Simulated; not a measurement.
# SnH₅O radical: a barrier at many levels of theory

Aim: the barrier and energy of one elementary step (H1–O3 formed, Sn2–H5 formed, H1–H5 broken, Sn2–O3 broken) from LDA up to coupled cluster, on fixed structures, to see where each rung fails.

Program: an electronic-structure code, Gaussian basis. Level of theory: single points in def2-TZVPP on PBE0-D4/def2-TZVP structures. These are calculated values, not measurements.

Levels: SPW92, PBE-D4, BLYP-D4, r2SCAN-D4, B97M-V, PBE0-D4, B3LYP-D4, r2SCAN0-D4, BHLYP-D4, CAM-B3LYP-D4, wB97X-V, wB97M-V, B2PLYP, PBE-QIDH, RPA on PBE, Hartree-Fock, MP2, CCSD, CCSD(T). The reference is CCSD(T) at the basis limit, from triple and quadruple zeta. Zero-point energies come from PBE0-D4 vibrations.

Cores are frozen in the correlated methods. Filled d shells of the heavier atoms are correlated. Core potentials replace the inner electrons past krypton, and spin-orbit coupling is left out. Orbitals are unrestricted. B3LYP uses VWN-RPA correlation. B2PLYP carries no dispersion term here.

81 further runs of the same task are left out: 1 that didn't finish, 80 set aside as unsound or not needed.

**1. The three structures**

Charge 0, multiplicity 2. The folders r, ts and p hold the start, the saddle and the end; their coordinates stand in the first inputs.

| pair | r (Å) | ts (Å) | p (Å) |
| --- | --- | --- | --- |
| H1–O3 | 2.497 | 1.259 | 0.961 |
| Sn2–H5 | 4.539 | 2.156 | 1.720 |
| H1–H5 | 0.749 | 1.004 | 2.821 |
| Sn2–O3 | 1.978 | 2.153 | 3.040 |

**2. SPW92/def2-TZVPP**

Input file r/in.yaml:

```yaml
crystal:
  periodic: [false, false, false]
  atoms:
    - {symbol: H, position_ang: [-1.044546, 0.694187, -1.817399]}
    - {symbol: Sn, position_ang: [1.140046, -0.318228, 1.222361]}
    - {symbol: O, position_ang: [-0.475390, 0.647689, 0.613451]}
    - {symbol: H, position_ang: [0.656336, -1.954859, 1.529279]}
    - {symbol: H, position_ang: [-1.191387, 0.649244, -2.550214]}
    - {symbol: H, position_ang: [2.162235, -0.200132, -0.157798]}
    - {symbol: H, position_ang: [-1.247194, 0.482098, 1.160320]}
basis:
  gaussian: {orbitals: def2-TZVPP}
magnetization: {spin_polarized: true, initial_magnetization: 1}
hamiltonian: {xc: lda}
```

Input file ts/in.yaml:

```yaml
crystal:
  periodic: [false, false, false]
  atoms:
    - {symbol: H, position_ang: [-0.875295, 0.568775, -0.831592]}
    - {symbol: Sn, position_ang: [1.055921, 0.185286, 0.102981]}
    - {symbol: O, position_ang: [-0.878094, -0.614673, -0.402793]}
    - {symbol: H, position_ang: [0.697073, 0.682428, 1.722415]}
    - {symbol: H, position_ang: [-0.326893, 1.383915, -1.037814]}
    - {symbol: H, position_ang: [1.814927, -1.382735, 0.133120]}
    - {symbol: H, position_ang: [-1.487539, -0.822996, 0.313683]}
basis:
  gaussian: {orbitals: def2-TZVPP}
magnetization: {spin_polarized: true, initial_magnetization: 1}
hamiltonian: {xc: lda}
```

Input file p/in.yaml:

```yaml
crystal:
  periodic: [false, false, false]
  atoms:
    - {symbol: H, position_ang: [-1.625173, -0.150038, -0.946914]}
    - {symbol: Sn, position_ang: [1.478458, 0.555559, 0.268972]}
    - {symbol: O, position_ang: [-1.205523, -0.744327, -0.319083]}
    - {symbol: H, position_ang: [0.539263, 0.562216, 1.709661]}
    - {symbol: H, position_ang: [0.690084, 1.461063, -0.962295]}
    - {symbol: H, position_ang: [1.824682, -1.040068, -0.248126]}
    - {symbol: H, position_ang: [-1.701692, -0.644404, 0.497787]}
basis:
  gaussian: {orbitals: def2-TZVPP}
magnetization: {spin_polarized: true, initial_magnetization: 1}
hamiltonian: {xc: lda}
```

One command serves all of them, each in its own folder.

Launch:

```console
> dft run in.yaml --threads 4 --pin off --events-out ev --progress --plain --max-ram 9574MiB
```

Further steps of the session: PBE-D4/def2-TZVPP; BLYP-D4/def2-TZVPP; r2SCAN-D4/def2-TZVPP; B97M-V/def2-TZVPP; PBE0-D4/def2-TZVPP; B3LYP-D4/def2-TZVPP; r2SCAN0-D4/def2-TZVPP; BHLYP-D4/def2-TZVPP; CAM-B3LYP-D4/def2-TZVPP; wB97X-V/def2-TZVPP; wB97M-V/def2-TZVPP; B2PLYP/def2-TZVPP; PBE-QIDH/def2-TZVPP; RPA on PBE/def2-TZVPP; CCSD(T)/def2-TZVPP; MP2/def2-QZVPP; SPW92/def2-SVP; PBE-D4/def2-SVP; PBE0-D4/def2-SVP; wB97M-V/def2-SVP; CCSD(T)/def2-SVP; Vibrations of the start structure; Vibrations of the end structure.

Q: Predict the outcome of this session. Wanted: barrier, CCSD(T)/CBS; reverse barrier, CCSD(T)/CBS; step energy, CCSD(T)/CBS; barrier with zero-point energy; step energy with zero-point energy; imaginary mode at the saddle; largest T1 diagnostic.

**Answer**, as computed:

| quantity | value |
| --- | --- |
| barrier, CCSD(T)/CBS | 31.3 kcal/mol |
| reverse barrier, CCSD(T)/CBS | 32.1 kcal/mol |
| step energy, CCSD(T)/CBS | -0.8 kcal/mol |
| barrier with zero-point energy | 31.6 kcal/mol |
| step energy with zero-point energy | +2.0 kcal/mol |
| imaginary mode at the saddle | 1305i cm⁻¹ |
| largest T1 diagnostic | 0.018 |

In words: B2PLYP is the best functional here (-0.3 kcal/mol from CCSD(T)/CBS); SPW92 is the worst (-16.7 kcal/mol). By rung, the mean size of the error is: LDA 16.7, GGA 6.2, meta-GGA 5.0, hybrid 3.0, range-separated hybrid 1.6, double hybrid 0.8 kcal/mol. PBE-D4 gives a barrier 7.9 kcal/mol too low, outside chemical accuracy (1 kcal/mol). Every functional without exact exchange puts the barrier too low, the usual mark of self-interaction error, which favours the spread-out density of a saddle. The barrier rises with the share of exact exchange, from BLYP-D4 through B3LYP-D4 to BHLYP-D4 (-4.4, -2.7, +0.7 kcal/mol). Hartree-Fock, with no correlation, is off by +11.3 kcal/mol. Zero-point motion raises the barrier by 0.3 kcal/mol.

Timing: 151 of the runs behind this (inputs of 2 to 7 atoms) took 0.1 s to 1.9 min of wall time each (median 1.2 s), on 4 threads of Arm Neoverse V2. For example: CCSD(T)/def2-QZVPP (2 runs, 2 to 3 atoms), 0.15 to 0.75 s each; PBE-D4/def2-TZVPP (7 runs, 2 to 7 atoms), 0.1 to 1.1 s each; BHLYP-D4/def2-TZVPP (7 runs, 2 to 7 atoms), 0.1 to 1.4 s each; CCSD(T)/def2-SVP (3 runs, 7 atoms), 2.1 to 2.2 s each; wB97M-V/def2-TZVPP (7 runs, 2 to 7 atoms), 0.15 to 4.9 s each; PBE0-D4/def2-TZVP (2 runs, 7 atoms), 29 s to 1.9 min each. Each time covers all that its run computed. The hosts were shared, and the program was a development build.
